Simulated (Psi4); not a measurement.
**C16H11NS (SMILES c1ccc2c(c1)sc1ccc(-n3cccc3)cc12): HF/DZP (density fitting, Cartesian functions)**

What is the vertical electron affinity of C16H11NS at HF/DZP (density fitting, Cartesian functions)? 

The calculation is run with Psi4 1.11.

3 further runs of the same task are left out: 3 that didn't finish.

### Step 1. Starting point

The species is C16H11NS (29 atoms), meant as a singlet with charge 0. SMILES: `c1ccc2c(c1)sc1ccc(-n3cccc3)cc12`. The coordinates come from a GFN2-xTB relaxation. This is one conformer, not always the lowest.

Some bond lengths: C1–C2 1.392 Å, C2–C3 1.380 Å, C3–C4 1.392 Å, C4–C5 1.405 Å, C1–C6 1.381 Å, C5–C6 1.385 Å, C5–S7 1.750 Å, S7–C8 1.748 Å, C8–C9 1.384 Å, C9–C10 1.378 Å, C10–C11 1.403 Å, C11–N12 1.398 Å, N12–C13 1.371 Å, C13–C14 1.363 Å, C14–C15 1.412 Å, N12–C16 1.371 Å. Some angles: C1–C2–C3 120.7°, C2–C1–C6 120.7°, C2–C3–C4 119.6°, C3–C4–C5 118.8°, C3–C4–C18 129.3°, C5–C4–C18 111.9°, C4–C5–C6 121.6°, C4–C5–S7 112.7°, C6–C5–S7 125.7°, C1–C6–C5 118.5°.

### Step 2. A single-point energy at HF/DZP (density fitting, Cartesian functions)

job.py

```python
import psi4

psi4.set_memory('3300 MB')
psi4.set_num_threads(1)
psi4.core.set_output_file('output.dat', False)

molecule = psi4.geometry("""
0 1
C     -4.893480     0.759600     0.000000
C     -3.925230     1.759290     0.000000
C     -2.582830     1.441090     0.000000
C     -2.191880     0.105180     0.000000
C     -3.183160    -0.891050     0.000000
C     -4.531320    -0.573390     0.000000
S     -2.515590    -2.509050     0.000000
C     -0.892340    -1.860930     0.000000
C      0.284430    -2.589610     0.000000
C      1.488230    -1.918160     0.000000
C      1.547170    -0.516100     0.000000
N      2.781060     0.142130     0.000000
C      2.973920     1.499240     0.000000
C      4.310950     1.761930     0.000000
C      4.977130     0.517490     0.000000
C      4.017390    -0.449810     0.000000
C      0.356560     0.203250     0.000000
C     -0.865220    -0.457240     0.000000
H     -5.939200     1.027690     0.000000
H     -4.230370     2.794940     0.000000
H     -1.835720     2.220330     0.000000
H     -5.275290    -1.354770     0.000000
H      0.259460    -3.668010     0.000000
H      2.394230    -2.499990     0.000000
H      2.162270     2.196490     0.000000
H      4.767280     2.731980     0.000000
H      6.037360     0.359060     0.000000
H      4.148460    -1.511720     0.000000
H      0.355720     1.280110     0.000000
symmetry c1
no_reorient
no_com
""")

options = {'basis': 'DZP'}
psi4.set_options(options)

e = psi4.energy("scf")
print(f'total energy {e:.8f} hartree = {e * 27.211386:.5f} eV')
```

Command:

```console
$ python job.py
```

output.dat, shortened:

```text
[...]
  Running in c1 symmetry.
[...]
  Nuclear repulsion = 1272.093054442670791
[...]
  Multiplicity = 1
[...]
  Nalpha       = 65
  Nbeta        = 65
[...]
    Number of basis functions: 351
[...]
   @DF-RHF iter   1: -1064.01110938093279    1.06475e+00   2.03834e-03 DIIS/ADIIS
[...]
   @DF-RHF iter  10: -1064.36275963050116   -2.32758e-07   4.32825e-07 DIIS
[...]
    Orbital Energies [Eh]
    ---------------------
    Doubly Occupied:
       1A    -91.979236     2A    -15.623685     3A    -11.306456
       4A    -11.279603     5A    -11.274754     6A    -11.264610
       7A    -11.261727     8A    -11.261586     9A    -11.261399
      10A    -11.259251    11A    -11.255193    12A    -11.254499
      13A    -11.254420    14A    -11.254238    15A    -11.252942
      16A    -11.248621    17A    -11.222158    18A    -11.221012
      19A     -8.982147    20A     -6.662115    21A     -6.661398
      22A     -6.659496    23A     -1.328858    24A     -1.215834
      25A     -1.165782    26A     -1.116451    27A     -1.071049
      28A     -1.066580    29A     -1.023452    30A     -0.999716
      31A     -0.985558    32A     -0.955310    33A     -0.885262
      34A     -0.844219    35A     -0.821695    36A     -0.813529
[...]
  @DF-RHF Final Energy: -1064.36275963050116
   => Energetics <=
    Nuclear Repulsion Energy =           1272.0930544426707911
    One-Electron Energy =               -3979.2713889042670417
    Two-Electron Energy =                1642.8155748310948638
    Total Energy =                      -1064.3627596305011593
[...]
 Multipole Moments:
 ------------------------------------------------------------------------------------
     Multipole            Electronic (a.u.)      Nuclear  (a.u.)        Total (a.u.)
 ------------------------------------------------------------------------------------
 L = 1.  Multiply by 2.5417464519 to convert [e a0] to [Debye]
 Dipole X            :         68.8316409          -69.1562283           -0.3245874
 Dipole Y            :         81.0891958          -80.9352692            0.1539266
 Dipole Z            :          0.0000000            0.0000000            0.0000000
 Magnitude           :                                                    0.3592358
[...]
```

The script printed:

```text
total energy -1064.36275963 hartree = -28962.78590 eV
```

Wall time 99 s (1 thread of AMD EPYC 7R43 (Zen 3), shared host); peak memory 2.1 GiB.

### Step 3. The doublet anion, same level

c16h11ns.json

```json
{
 "schema_name": "qcschema_input",
 "schema_version": 1,
 "molecule": {
  "schema_name": "qcschema_molecule",
  "schema_version": 2,
  "symbols": ["C", "C", "C", "C", "C", "C", "S", "C", "C", "C", "C", "N", "C", "C", "C", "C", "C", "C", "H", "H", "H", "H", "H", "H", "H", "H", "H", "H", "H"],
  "geometry": [-9.247337, 1.43543596, 0.0, -7.41760968, 3.32457627, 0.0, -4.88084133, 2.72326542, 0.0, -4.1420529, 0.19876139, 0.0, -6.01530061, -1.68384046, 0.0, -8.56295378, -1.08355006, 0.0, -4.75377614, -4.74141733, 0.0, -1.68627821, -3.51664804, 0.0, 0.5374948, -4.89365367, 0.0, 2.81234711, -3.62479706, 0.0, 2.92372757, -0.97528765, 0.0, 5.25544174, 0.26858677, 0.0, 5.61989432, 2.833153, 0.0, 8.14651484, 3.32956515, 0.0, 9.40541259, 0.97791437, 0.0, 7.59176684, -0.85001771, 0.0, 0.67380075, 0.38408683, 0.0, -1.63502884, -0.86405837, 0.0, -11.2234614, 1.94205264, 0.0, -7.99424071, 5.28167113, 0.0, -3.46900804, 4.19581561, 0.0, -9.96885333, -2.56014426, 0.0, 0.49030834, -6.93153432, 0.0, 4.52443898, -4.72429641, 0.0, 4.08609811, 4.15076454, 0.0, 9.00885356, 5.16269398, 0.0, 11.40895692, 0.67852506, 0.0, 7.83945324, -2.85673678, 0.0, 0.67221338, 2.41905731, 0.0],
  "molecular_charge": -1,
  "molecular_multiplicity": 2,
  "fix_symmetry": "c1",
  "fix_com": true,
  "fix_orientation": true
 },
 "driver": "energy",
 "model": {
  "method": "scf",
  "basis": "DZP"
 },
 "keywords": {
  "reference": "uhf"
 }
}
```

Command:

```console
$ psi4 --qcschema c16h11ns.json -n 1 --memory 3300MB
```

stdout, shortened:

```text
[...]
  Running in c1 symmetry.
[...]
  Nuclear repulsion = 1272.093055032959683
[...]
  Multiplicity = 2
[...]
  Nalpha       = 66
  Nbeta        = 65
[...]
    Number of basis functions: 351
[...]
   @DF-UHF iter   1: -1063.85327831668928    1.22258e+00   2.33463e-03 ADIIS/DIIS
[...]
   @DF-UHF iter  24: -1064.32428200878348   -8.37229e-07   5.38665e-07 DIIS
[...]
   @S^2 Observed:                1.153630722E+00
[...]
    Orbital Energies [Eh]
    ---------------------
    Alpha Occupied:
       1A    -91.822212     2A    -15.504993     3A    -11.150719
       4A    -11.150005     5A    -11.142012     6A    -11.116342
       7A    -11.115270     8A    -11.114139     9A    -11.111738
      10A    -11.095063    11A    -11.093087    12A    -11.091908
      13A    -11.090817    14A    -11.084306    15A    -11.080207
      16A    -11.079165    17A    -11.077670    18A    -11.072595
      19A     -8.825800    20A     -6.505592    21A     -6.504885
      22A     -6.504574    23A     -1.206646    24A     -1.051624
      25A     -1.010472    26A     -0.973384    27A     -0.927509
      28A     -0.906224    29A     -0.882244    30A     -0.866612
      31A     -0.838555    32A     -0.799432    33A     -0.734967
      34A     -0.705301    35A     -0.678662    36A     -0.657604
[...]
  @DF-UHF Final Energy: -1064.32428200878348
   => Energetics <=
    Nuclear Repulsion Energy =           1272.0930550329596826
    One-Electron Energy =               -3998.4545560590563582
    Two-Electron Energy =                1662.0372190173129638
    Total Energy =                      -1064.3242820087834843
  UHF NO Occupations:
  HONO-2 :   64  A 1.9363083
  HONO-1 :   65  A 1.9285913
[...]
 Multipole Moments:
 ------------------------------------------------------------------------------------
     Multipole            Electronic (a.u.)      Nuclear  (a.u.)        Total (a.u.)
 ------------------------------------------------------------------------------------
 L = 1.  Multiply by 2.5417464519 to convert [e a0] to [Debye]
 Dipole X            :         70.6837744          -69.1562282            1.5275462
 Dipole Y            :         81.9299888          -80.9352692            0.9947196
 Dipole Z            :         -0.0000000            0.0000000           -0.0000000
 Magnitude           :                                                    1.8228726
[...]
```

The result, in JSON:

```text
{
 "driver": "energy",
 "model": {
  "method": "scf",
  "basis": "DZP"
 },
 "success": true,
 "return_result": -1064.3242820087835,
 "properties": {
  "calcinfo_nbasis": 351,
  "calcinfo_nmo": 351,
  "calcinfo_nalpha": 66,
  "calcinfo_nbeta": 65,
  "calcinfo_natom": 29,
  "nuclear_repulsion_energy": 1272.0930550329597,
  "return_energy": -1064.3242820087835,
  "scf_one_electron_energy": -3998.4545560590564,
  "scf_two_electron_energy": 1662.037219017313,
  "scf_dipole_moment": [1.5275461963030494, 0.9947196330450367, -5.98182242000981e-14],
  "scf_total_energy": -1064.3242820087835,
  "scf_iterations": 24
 }
}
```

Wall time 4.7 min (1 thread of AMD EPYC 7R43 (Zen 3), shared host); peak memory 2.1 GiB.

### Step 4. Summary of results

Level: HF/DZP (density fitting, Cartesian functions).

```
                                         quantity           value
                   singlet C16H11NS: total energy  -1064.36276 Eh
                  singlet C16H11NS: dipole moment          0.91 D
                    singlet C16H11NS: HOMO energy        -7.69 eV
                    singlet C16H11NS: LUMO energy         2.01 eV
                  singlet C16H11NS: HOMO–LUMO gap         9.70 eV
                      doublet anion: total energy  -1064.32428 Eh
doublet anion: HOMO energy (highest over α and β)         0.17 eV
 doublet anion: LUMO energy (lowest over α and β)         6.62 eV
                              doublet anion: ⟨S²⟩           1.154
vertical electron affinity (to the doublet anion)       -1.047 eV
```

The anion lies 1.05 eV (101 kJ/mol) above the neutral: the electron isn't bound at this level, and such a value depends on the basis. Without diffuse functions anions come out too high. Hartree–Fock misses the correlation that binds many anions. ⟨S²⟩ (doublet anion) is 1.15 where a pure doublet has 0.75: the reference is spin-contaminated. The HOMO (doublet anion) lies at positive energy, 0.17 eV: the electron is unbound at this level or held by a compact basis; values depend on the basis.
